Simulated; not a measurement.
# GdAlO3: one candidate of a structure search, part 2 of 2

Where does this trial cell of GdAlO3 go when cell and atoms are let free?

DFT PBE, scalar-relativistic, plane waves, PAW. The steps go on from the part before.

## Step 4: Full relaxation

The end of the coarse run is made exact in the group found at a tolerance of 0.06 Å and reduced to its primitive cell.

Contents of input.yaml:

```yaml
crystal:
  lattice:
    - [4.5409985715, 0.0, 0.0]
    - [-2.2704992857, 3.9326201214, 0.0]
    - [0.0, 0.0, 6.2095408331]
  atoms:
    - { symbol: Gd, position: [0.0, 0.0, 0.0], spin: 7.39 }
    - { symbol: Al, position: [0.0, 0.0, 0.5] }
    - { symbol: O, position: [0.5, 0.0, 0.0] }
    - { symbol: O, position: [0.0, 0.5, 0.0] }
    - { symbol: O, position: [0.5, 0.5, 0.0] }
basis:
  ecutwfc: 420
kpoints:
  mp_grid: { grid: [12, 12, 6] }
hamiltonian:
  xc: pbe
scf:
  occupations: { method: gaussian, width: 0.1 }
output:
  forces: true
  stress: true
  eigenvalues: true
  populations: true
  write_density: true
  write_potential: true
  elf: true
  volumetric_format: npy
magnetization:
  spin_polarized: true
relax:
  adjacent_minimum: "off"
  f_tol: 0.01
  max_steps: 80
  cell: { stress_tol: 0.05 }
```

The run is started by

```bash
> dft run input.yaml --threads 1 --pin off --max-ram 2560MiB --backend cpu --events-out ev --progress --plain --runs-dir out
```

The log of the run:

```text
Warning: RAYON_NUM_THREADS=1 ignored (pool sized by the plan → 1); use --threads N
Gd: projections on atomic orbitals take those of the free atom [Kr 4d10] 4f7 5s2 5p6 5d1 6s2, of charge +0.00 (hamiltonian.pseudopotentials.projection_atoms); the dataset's partial waves leave at most 2.5e-4 of an orbital's norm unspanned inside its sphere
Engine: dft, x86_64-unknown-linux-gnu
Pseudopotentials: kind: paw
Pseudopotential: Gd, paw, valence charge 18, recommended cutoff 420 eV (normal), Gd.paw
Pseudopotential: Al, paw, valence charge 3, recommended cutoff 420 eV (normal), Al.paw
Pseudopotential: O, paw, valence charge 6, recommended cutoff 420 eV (normal), O.paw
Functional definition: PBE
  parameter kappa = 0.804
  parameter beta = 0.06672455060314922
  exchange = pbe_x(kappa = kappa, mu = beta*pi^2/3)
  correlation = pbe_c(beta = beta)
Crystal: 5 atoms, lattice volume = 110.890 Å³
Basis set: ecut = 420 eV, 2175 PW (Γ), exchange–correlation on 64×64×90 points (8 copies of the dense FFT grid, shifted against one another)
Bands: 29, of which v1, the nominal top of the filled ones, is band 20 counted from 1 (19 counted from 0)
Symmetry: 24 space group operations
Space group: P6/mmm (ITA 191), of the structure as read, at distance tolerance 4.8e-5 Å
Magnetic group: BNS 191.233 (UNI 1463), of the structure as read, at distance tolerance 4.8e-5 Å
k-points: 76 of 864
Non-local potential: Gd, projectors of the file, l = 0: 3, l = 1: 2, l = 2: 2, l = 3: 3
Non-local potential: Al, projectors of the file, l = 0: 2, l = 1: 2, l = 2: 1
Non-local potential: O, projectors of the file, l = 0: 2, l = 1: 2, l = 2: 1
PAW form: soft (Blöchl's): semilocal exchange-correlation on the pseudo side does not see the compensation charge
PAW one-centre angular grid: Gd, 590 points (default); XC on 64 Gauss nodes
PAW one-centre angular grid: Al, 110 points (default); XC on 64 Gauss nodes
PAW one-centre angular grid: O, 110 points (default); XC on 64 Gauss nodes
Initial density: superposition of atomic densities (chi_scale 0.1, normalization cell, long waves kept (reshape's long-wave potential 0.15 eV rms))
Starting moments: Σ|m| = 7.39 μB on 1 of 5 sites
Initial wavefunctions: pseudopotential atomic-orbital guess
Functional: x = pbe(κ = 0.804, μ = 0.2195149727645171), c = pbe(β = 0.06672455060314922)
SCF iter   1: F=—  HF=-11571.400503 eV  |F-HF|=—  |Δ(HF+E_count)|=         —  Δρ=6.38e-2 (↑6.38e-2 ↓6.05e-2)  dr2=2.39e1  dr2_m=6.54e-2  M=6.811 μB ∫|m|=6.884 μB  β_m=0.30  ethr=3.10e-3  ⟨swp⟩=5.9  Hψ=17887  notcnv=0
Mixer restart at iter 1: flushing history
preconditioner: auto → Kerker (q_TF=auto, 2.292 Å⁻¹)  [metal: Δε(μ)=0.012 eV  Ē_g=7.315 eV  σ=0.100 eV  W_gap=0.07  n_scr=22 (ndim 8)  ℏωp=19.6 eV  f_vac=0.058  D(μ)=2.83/eV (n_scr^D=22)]
spin=Collinear: Kerker preconditioning applied to the charge; magnetization (m = ρ↑ − ρ↓) channel mixes plain (no charge-response kernel on spin).
SCF iter   2: F=—  HF=-11568.185542 eV  |F-HF|=—  |Δ(HF+E_count)|=    3.21e0  Δρ=2.82e-2 (↑2.82e-2 ↓2.49e-2)  dr2=5.17e0  dr2_m=8.50e-2  M=7.126 μB ∫|m|=7.127 μB  β_m=0.35  ethr=3.10e-3  ⟨swp⟩=3.5  Hψ=11188  notcnv=0  defer=293
SCF iter   3: F=—  HF=-11567.241494 eV  |F-HF|=—  |Δ(HF+E_count)|=   9.44e-1  Δρ=1.72e-2 (↑1.72e-2 ↓1.57e-2)  dr2=2.79e0  dr2_m=4.70e-2  M=7.198 μB ∫|m|=7.201 μB  β_m=0.65  ethr=3.10e-3  ⟨swp⟩=2.3  Hψ=6676  notcnv=0  defer=284
SCF iter   4: F=—  HF=-11566.431738 eV  |F-HF|=—  |Δ(HF+E_count)|=   8.10e-1  Δρ=7.78e-3 (↑7.78e-3 ↓6.60e-3)  dr2=2.69e-1  dr2_m=5.41e-3  M=7.239 μB ∫|m|=7.255 μB  β_m=0.83  ethr=3.10e-3  ⟨swp⟩=3.2  Hψ=10123  notcnv=0  defer=272
SCF iter   5: F=—  HF=-11566.629028 eV  |F-HF|=—  |Δ(HF+E_count)|=         —  Δρ=7.85e-3 (↑6.63e-3 ↓7.85e-3)  dr2=3.84e-1  dr2_m=1.28e-2  M=7.370 μB ∫|m|=7.385 μB  β_m=0.83  ethr=6.91e-4  ⟨swp⟩=2.9  Hψ=10199  notcnv=0  defer=247
Mixer restart at iter 5: flushing history
SCF iter   6: F=—  HF=-11566.641218 eV  |F-HF|=—  |Δ(HF+E_count)|=   1.22e-2  Δρ=1.14e-2 (↑1.14e-2 ↓7.22e-3)  dr2=3.59e-1  dr2_m=8.07e-3  M=7.211 μB ∫|m|=7.342 μB  β_m=0.64  ethr=6.91e-4  ⟨swp⟩=2.9  Hψ=8680  notcnv=0  defer=247
SCF iter   7: F=—  HF=-11566.587661 eV  |F-HF|=—  |Δ(HF+E_count)|=   5.36e-2  Δρ=2.62e-3 (↑1.23e-3 ↓2.62e-3)  dr2=3.17e-2  dr2_m=1.62e-3  M=7.294 μB ∫|m|=7.396 μB  β_m=0.82  ethr=6.91e-4  ⟨swp⟩=2.4  Hψ=8555  notcnv=0  defer=239
SCF iter   8: F=—  HF=-11566.602242 eV  |F-HF|=—  |Δ(HF+E_count)|=   1.46e-2  Δρ=2.26e-3 (↑2.26e-3 ↓9.89e-4)  dr2=1.08e-2  dr2_m=6.23e-4  M=7.257 μB ∫|m|=7.437 μB  β_m=0.63  ethr=8.14e-5  ⟨swp⟩=2.0  Hψ=8500  notcnv=0  defer=239
SCF iter   9: F=—  HF=-11566.599935 eV  |F-HF|=—  |Δ(HF+E_count)|=   2.31e-3  Δρ=4.08e-4 (↑3.81e-4 ↓4.08e-4)  dr2=6.24e-4  dr2_m=6.26e-5  M=7.256 μB ∫|m|=7.466 μB  β_m=0.82  ethr=2.77e-5  ⟨swp⟩=2.1  Hψ=7465  notcnv=0  defer=238
SCF iter  10: F=—  HF=-11566.600842 eV  |F-HF|=—  |Δ(HF+E_count)|=   9.07e-4  Δρ=1.96e-4 (↑1.51e-4 ↓1.96e-4)  dr2=3.41e-4  dr2_m=1.09e-5  M=7.250 μB ∫|m|=7.466 μB  β_m=0.91  ethr=1.60e-6  ⟨swp⟩=2.0  Hψ=6071  notcnv=0  defer=238
SCF iter  11: F=—  HF=-11566.601102 eV  |F-HF|=—  |Δ(HF+E_count)|=   2.60e-4  Δρ=1.22e-4 (↑1.22e-4 ↓7.36e-5)  dr2=1.11e-4  dr2_m=2.54e-6  M=7.247 μB ∫|m|=7.471 μB  β_m=0.95  ethr=8.73e-7  ⟨swp⟩=2.1  Hψ=6132  notcnv=0  defer=238
SCF iter  12: F=—  HF=-11566.601107 eV  |F-HF|=—  |Δ(HF+E_count)|=   4.73e-6  Δρ=4.85e-5 (↑4.85e-5 ↓3.17e-5)  dr2=1.60e-6  dr2_m=1.18e-6  M=7.246 μB ∫|m|=7.471 μB  β_m=0.98  ethr=2.84e-7  ⟨swp⟩=2.1  Hψ=5918  notcnv=0  defer=238
SCF iter  13: F=—  HF=-11566.601105 eV  |F-HF|=—  |Δ(HF+E_count)|=   1.65e-6  Δρ=1.40e-5 (↑1.40e-5 ↓1.09e-5)  dr2=1.59e-7  dr2_m=1.36e-7  M=7.247 μB ∫|m|=7.471 μB  β_m=0.99  ethr=4.10e-9  ⟨swp⟩=2.2  Hψ=6959  notcnv=0  defer=238
SCF iter  14: F=-11566.601106 eV  HF=-11566.601106 eV  |F-HF|=1.56e-8  |Δ(HF+E_count)|=   5.39e-7  Δρ=5.39e-6 (↑4.26e-6 ↓5.39e-6)  dr2=4.11e-8  dr2_m=1.59e-8  M=7.248 μB ∫|m|=7.471 μB  ethr=2.56e-10  ⟨swp⟩=14.4  Hψ=34146  notcnv=0
SCF 1 converged in 14 iterations: F = -11566.601106 eV  dr2 = 4.11e-8
relax step   1: F+E_penalty+E_count = -11566.60110556 eV  Δ(F+E_penalty+E_count) = +0.000e0 eV  max|allowed force component| = 5.680e-30 eV/Å  Δτ_max = 0.0000 Å  P = +0.278 GPa  Ω = 110.890 Å³  (14 SCF iters, dr2 threshold 1.00e-7 eV, accepted)
[... 20 lines left out ...]
relax step   2: F+E_penalty+E_count = -11566.60165032 eV  Δ(F+E_penalty+E_count) = -5.448e-4 eV  max|allowed force component| = 2.357e-29 eV/Å  Δτ_max = 0.0000 Å  P = +0.064 GPa  Ω = 111.738 Å³  energy of the carried Pulay correction = -1.983e-3 eV  (10 SCF iters, dr2 threshold 5.00e-7 eV, accepted)
[... 17 lines left out ...]
relax step   3: F+E_penalty+E_count = -11566.60094652 eV  Δ(F+E_penalty+E_count) = +7.038e-4 eV  max|allowed force component| = 1.674e-29 eV/Å  Δτ_max = 0.0000 Å  P = -0.018 GPa  Ω = 112.480 Å³  energy of the carried Pulay correction = -3.767e-3 eV  (10 SCF iters, dr2 threshold 3.02e-7 eV, accepted)
[... 16 lines left out ...]
relax step   4: F+E_penalty+E_count = -11566.60536974 eV  Δ(F+E_penalty+E_count) = -4.423e-3 eV  max|allowed force component| = 2.006e-29 eV/Å  Δτ_max = 0.0000 Å  P = +0.048 GPa  Ω = 112.480 Å³  stress off target by 1.56e-1 GPa  SCF on the basis re-selected at this cell (its energy is not comparable with the rows above)  (12 SCF iters)
[... 14 lines left out ...]
relax step   5: F+E_penalty+E_count = -11566.60472993 eV  Δ(F+E_penalty+E_count) = +6.398e-4 eV  max|allowed force component| = 1.394e-29 eV/Å  Δτ_max = 0.0000 Å  P = +0.014 GPa  Ω = 112.843 Å³  energy of the carried Pulay correction = -8.744e-4 eV  (9 SCF iters, dr2 threshold 6.05e-8 eV, accepted)
[... 13 lines left out ...]
relax step   6: F+E_penalty+E_count = -11566.60561764 eV  Δ(F+E_penalty+E_count) = -8.877e-4 eV  max|allowed force component| = 1.684e-29 eV/Å  Δτ_max = 0.0000 Å  P = +0.020 GPa  Ω = 112.843 Å³  stress off target by 4.57e-2 GPa  SCF on the basis re-selected at this cell (its energy is not comparable with the rows above)  (10 SCF iters)
basis re-selected at this cell: Δ(F+E_penalty+E_count) = -8.877e-4 eV, ΔP = +0.006 GPa vs the last step (what re-selecting the basis moved, of the pressure what is left beyond the Pulay correction that the steps carried, after the strain that the cell walked since its last selection, with what the two solves' SCF thresholds leave and, on support functions, any second-order correction that the steps lacked; it is no measure of the basis error at this ecutwfc). This SCF's stress stands 4.57e-2 GPa from its target on what of the cell is left free (relax.cell.stress_tol is 5.00e-2 GPa) and its largest allowed force component is 1.68e-29 eV/Å (relax.f_tol is 1.00e-2 eV/Å): within both
SCF converged after 10 iterations
Magnetization: 7.3123 μB (23.1562 up, 15.8438 down)
Absolute magnetization: 7.5341 μB (∫|ρ↑−ρ↓|, with the PAW one-centre terms)
Spin contamination: 0.1204 ħ² per cell (⟨S²⟩ above its minimum at these occupations)
Per-site moments (μB) at R_I (Å): [(6.7362611806870705, 0.9359286999868551), (0.19075265481692566, 1.305086690702507), (-0.03588665515091858, 0.9359286999868551), (-0.03588665515091509, 0.9359286999868549), (-0.035886655150914576, 0.9359286999868549)]
Free energy (F): -11566.605618 eV
Harris-Foulkes:  -11566.605618 eV  (|F-HF|=1.09e-11)
Internal energy: -11566.592886 eV  (E = F + TS)
E sigma→0 (E₀):  -11566.599252 eV
Entropy (-TS):   -0.012732 eV (-2.546 meV/atom)
Fermi energy:    4.103660 eV
--- Per-component energies (eV) ---
  E_band       = -202.726539
  E_kinetic    = 935.981953
  E_local      = -6001.446736  (includes V_loc(G=0)·N_el)
  E_nonlocal   = 443.416001
  E_hartree    = 2592.532529
  E_xc         = -489.207016
  E_vxc        = -557.074352  (∫ρ·V_xc dr)
  E_paw        = -7385.774497  (= ΣΔE_a)
  E_vpaw       = -208.675652  (= ΣTr[D̂ρ^β])
  E_aug_tail   = 0.006868  (compensation charges beyond the density's cutoff)
  E_ewald      = -1662.101988
  E_smearing   = -0.012732  (= −TS)
  E_closure    = 0.000000  (closes the sum)
  Σ components = -11566.605618   (vs F -11566.605618, Δ=0.00e0)
--- Forces (eV/Å), atoms counted from 1 ---
  atom   1  Gd     0.00000000     0.00000000     0.00000000
  atom   2  Al     0.00000000     0.00000000     0.00000000
  atom   3  O     -0.00000000    -0.00000000     0.00000000
  atom   4  O      0.00000000     0.00000000     0.00000000
  atom   5  O      0.00000000     0.00000000     0.00000000
  max |Σ_I F_I| component: 1.92e-29 eV/Å
--- Stress (GPa, compression-positive) ---
        0.007341      -0.000000       0.000000
       -0.000000       0.007341       0.000000
        0.000000       0.000000       0.045739
  P = ⅓ Tr σ = 0.0201 GPa (0.201 kbar)
--- Band table (eV; the first three rows and the last of 152) ---
  k-point 0 ↑: bands = ["-38.8948", "-16.7038", "-16.4410", "-16.4410", "-14.1076", "-11.8966", "-11.8966", "-1.2898", "-1.1578", "0.6623", "0.9688", "0.9688", "1.1635", "1.4521", "1.4521", "1.6445", "1.9539", "2.2621", "2.2621", "3.3387", "3.3387", "4.6776", "5.1013", "5.5324", "5.5324", "6.7485", "6.7485", "7.4528", "7.8709"]
[... 3 lines left out ...]
--- Relaxed structure (4 steps of the walk, 4 accepted, 2 SCFs on fresh bases) ---
  F+E_penalty+E_count = -11566.60561764 eV   max|allowed force component| = 1.684e-29 eV/Å   (the final SCF, on the basis selected at the relaxed cell)
  cell:  # Å, volume = 112.8427 Å³
    - [4.5378361211483895, -2.8847241518106137e-11, 0.0]
    - [-2.268918060549212, 3.9298813591395687, 0.0]
    - [0.0, 0.0, 6.327693045830338]
  atoms:
    - { symbol: Gd, position: [-3.971832711122185e-36, -3.3158937966360116e-36, 0.0] }
    - { symbol: Al, position: [1.1663099438086969e-35, -1.434761738907867e-35, 0.5000000000000001] }
    - { symbol: O, position: [0.5000000000000001, 0.0, 0.0] }
    - { symbol: O, position: [-2.7755575615628914e-17, 0.5000000000000001, 0.0] }
    - { symbol: O, position: [0.5000000000000001, 0.5000000000000001, 0.0] }
--- Löwdin populations: 5 sites ---
  site symbol       q [e]    m [muB]
     0     Gd     17.2709     7.0413
     1     Al      2.6098     0.3476
     2      O      6.3469    -0.0288
     3      O      6.3469    -0.0288
     4      O      6.3469    -0.0288
  spilling = 0.002019 (of n_electrons = 39.000000)
```

Run time: 2.5 min. Hardware: 1 thread of Intel Xeon 6975P-C (Granite Rapids), shared host; peak memory 0.7 GiB.

The steps of the relaxation:

| step | E - E(step 1) (eV/cell) | largest force component (eV/Å) | pressure (GPa) | volume (Å³) |
| --- | --- | --- | --- | --- |
| 1 | 0.0000 | 0.0000 | 0.28 | 110.89 |
| 2 | -0.0005 | 0.0000 | 0.06 | 111.74 |
| 3 | 0.0002 | 0.0000 | -0.02 | 112.48 |
| 4 | -0.0043 | 0.0000 | 0.05 | 112.48 |
| 5 | -0.0036 | 0.0000 | 0.01 | 112.84 |
| 6 | -0.0045 | 0.0000 | 0.02 | 112.84 |

Step 1 is the start. Steps 4, 6 each repeat the geometry before them on a plane-wave basis chosen anew, so the energy can jump there without any move.

|  | before | after | change |
| --- | --- | --- | --- |
| a (Å) | 4.541 | 4.538 | -0.1 % |
| b (Å) | 4.541 | 4.538 | -0.1 % |
| c (Å) | 6.210 | 6.328 | +1.9 % |
| volume (Å³/atom) | 22.18 | 22.57 | +1.8 % |
| shortest distance (Å) | 2.270 | 2.269 | -0.1 % |
| space group (0.01 Å) | P6/mmm | P6/mmm | same |

Forces and stress were held to the start's 24 operations: a distortion of lower symmetry was not tested.

By site:

```tsv
atom	moment in the atom's sphere (μB)	Löwdin electrons
Gd1	6.74	17.27
Al2	0.19	2.61
O3	-0.04	6.35
O4	-0.04	6.35
O5	-0.04	6.35
```

Density in a lattice plane of the grid's cell (edges 4.54 and 6.33 Å, at 1.000 of the third edge), which holds Gd and Al and O.

Values in e/Å³, 12 rows by 8 columns:
```
 6.35  2.33  0.31  0.94  2.81  0.94  0.31  2.33
 0.64  0.30  0.09  0.15  0.24  0.15  0.09  0.30
 0.14  0.10  0.05  0.03  0.03  0.03  0.05  0.10
 0.21  0.16  0.07  0.02  0.01  0.02  0.07  0.16
 0.15  0.18  0.10  0.03  0.01  0.03  0.10  0.18
 0.08  0.13  0.12  0.03  0.02  0.03  0.12  0.13
 0.15  0.18  0.10  0.03  0.01  0.03  0.10  0.18
 0.21  0.16  0.07  0.02  0.01  0.02  0.07  0.16
 0.14  0.10  0.05  0.03  0.03  0.03  0.05  0.10
 0.64  0.30  0.09  0.15  0.24  0.15  0.09  0.30
 6.35  2.33  0.31  0.94  2.81  0.94  0.31  2.33
13.63  5.52  0.58  2.56  7.53  2.56  0.58  5.52
```
Columns run along the first of these edges and rows up along the second, over one cell in 8 and 12 even steps from the bottom left corner. Atoms in the plane (fractional): Gd at (1.00, 0.00), Al at (0.00, 0.50), O at (0.50, 0.00).

ELF in the same plane.

Ten even steps from '0' (0.03) to '9' (0.97):
```
578732688788623787
887511588888511578
664100367776300146
221000124442100012
322110000100001122
888752000000025788
999985200000258999
789997510001579998
546898620002689864
996788620002688769
546898620002689864
789997510001579998
999985200000258999
888752000000025788
322110000100001122
221000124442100012
664100367776300146
887511588888511578
578732688788623787
048732786368723784
```
Columns run along the first of these edges and rows up along the second, over one cell in 18 and 20 even steps from the bottom left corner. Atoms in the plane (fractional): Gd at (1.00, 0.00), Al at (0.00, 0.50), O at (0.50, 0.00).

Both are smooth fields of the valence electrons: close to the nuclei they are not physical.

Spin density (up less down) in a lattice plane of the grid's cell (edges 4.54 and 6.33 Å, at 1.000 of the third edge), which holds Gd and Al and O.

Ten even steps from '0' (-0.08 e/Å³) to '9' (15.28 e/Å³):
```
541000000000000014
100000000000000000
000000000000000000
000000000000000000
000000000000000000
000000000000000000
000000000000000000
000000000000000000
000000000000000000
000000000000000000
000000000000000000
000000000000000000
000000000000000000
000000000000000000
000000000000000000
000000000000000000
000000000000000000
100000000000000000
541000000000000014
972000000000000027
```
Columns run along the first of these edges and rows up along the second, over one cell in 18 and 20 even steps from the bottom left corner. Atoms in the plane (fractional): Gd at (1.00, 0.00), Al at (0.00, 0.50), O at (0.50, 0.00).

Maxima of ELF outside the ion cores: 0.98 in the shell around Al, 0.8 Å from Al; 0.88 beside O, off the lines to its neighbours, 0.7 Å from O.

## Step 5: A run with other settings

Contents of input.yaml:

```yaml
crystal:
  lattice:
    - [4.5378361211, 0.0, 0.0]
    - [-2.2689180605, 3.9298813591, 0.0]
    - [0.0, 0.0, 6.3276930458]
  atoms:
    - { symbol: Gd, position: [0.0, 0.0, 0.0], spin: 7.39 }
    - { symbol: Al, position: [0.0, 0.0, 0.5] }
    - { symbol: O, position: [0.5, 0.0, 0.0] }
    - { symbol: O, position: [0.0, 0.5, 0.0] }
    - { symbol: O, position: [0.5, 0.5, 0.0] }
basis:
  ecutwfc: 420
kpoints:
  mp_grid: { grid: [12, 12, 6] }
hamiltonian:
  xc: pbe
scf:
  occupations: { method: fixed }
  max_iter: 50
output:
  forces: true
  eigenvalues: true
  stress: true
magnetization:
  spin_polarized: true
```

The run is started by

```bash
> dft run input.yaml --threads 1 --pin off --max-ram 2560MiB --backend cpu --events-out ev --progress --plain --runs-dir out
```

The log of the run:

```text
Error: inconsistent input (scf.occupations.method, magnetization): a σ = 0 step fill (method: fixed, or a smearing width below the step floor) cannot realise an odd electron count (39) without a locked total moment — the per-k integer fill puts the same N_el/2 bands in each spin channel; set magnetization.spin_polarized: true with magnetization.spin_locking.lock_magnetization: hard and an odd magnetization.initial_magnetization (the unpaired electron then fills one channel), or use a smearing method with a finite width, such as fermi_dirac
```

Wall time 0.08 s (1 thread of Intel Xeon 6975P-C (Granite Rapids), shared host); peak memory 0.092 GiB.

## Step 6: Why it ended so

The program refused the input before any cycle. The line that matters: «inconsistent input (scf.occupations.method, magnetization): a σ = 0 step fill (method: fixed, or a smearing width below the step floor) cannot realise an odd electron count (39) without a locked total moment ...»

In the input, scf.occupations.method is fixed. Integer fillings are wrong where bands cross the Fermi level, and an odd count or a moment must be fixed by hand.

What to do: set scf.occupations.method to gaussian.

## Step 7: Summary of results

The summary covers parts 1 to 2. Changes of volume or cell count from the first structure of part 1.

| quantity | value |
| --- | --- |
| symmetry at the end (tolerance 0.05 Å) | space group P6/mmm (No. 191) |
| conventional cell | a = 4.538 Å, b = 4.538 Å, c = 6.328 Å, α = 90.00°, β = 90.00°, γ = 120.00° |
| volume | 22.57 Å³/atom |
| energy over the elements (uncorrected; H, N, O, F and Cl as molecules) | -0.39 eV/atom |
| gap on the mesh | none (metal) |
| total moment | 7.31 μB/cell |

**Reading.** The space group P6/mmm (No. 191) is kept, and the volume per atom grows by 46.5 % from the first guess. It lies below the elements, which doesn't yet make it stable: competing phases were not computed in this session. No finished test with a distortion of lower symmetry is shown, so the end may be a saddle point. Spin-orbit coupling is left out for Gd. The open f shell has no Hubbard U here, which places its levels poorly. Other magnetic orders were not searched.
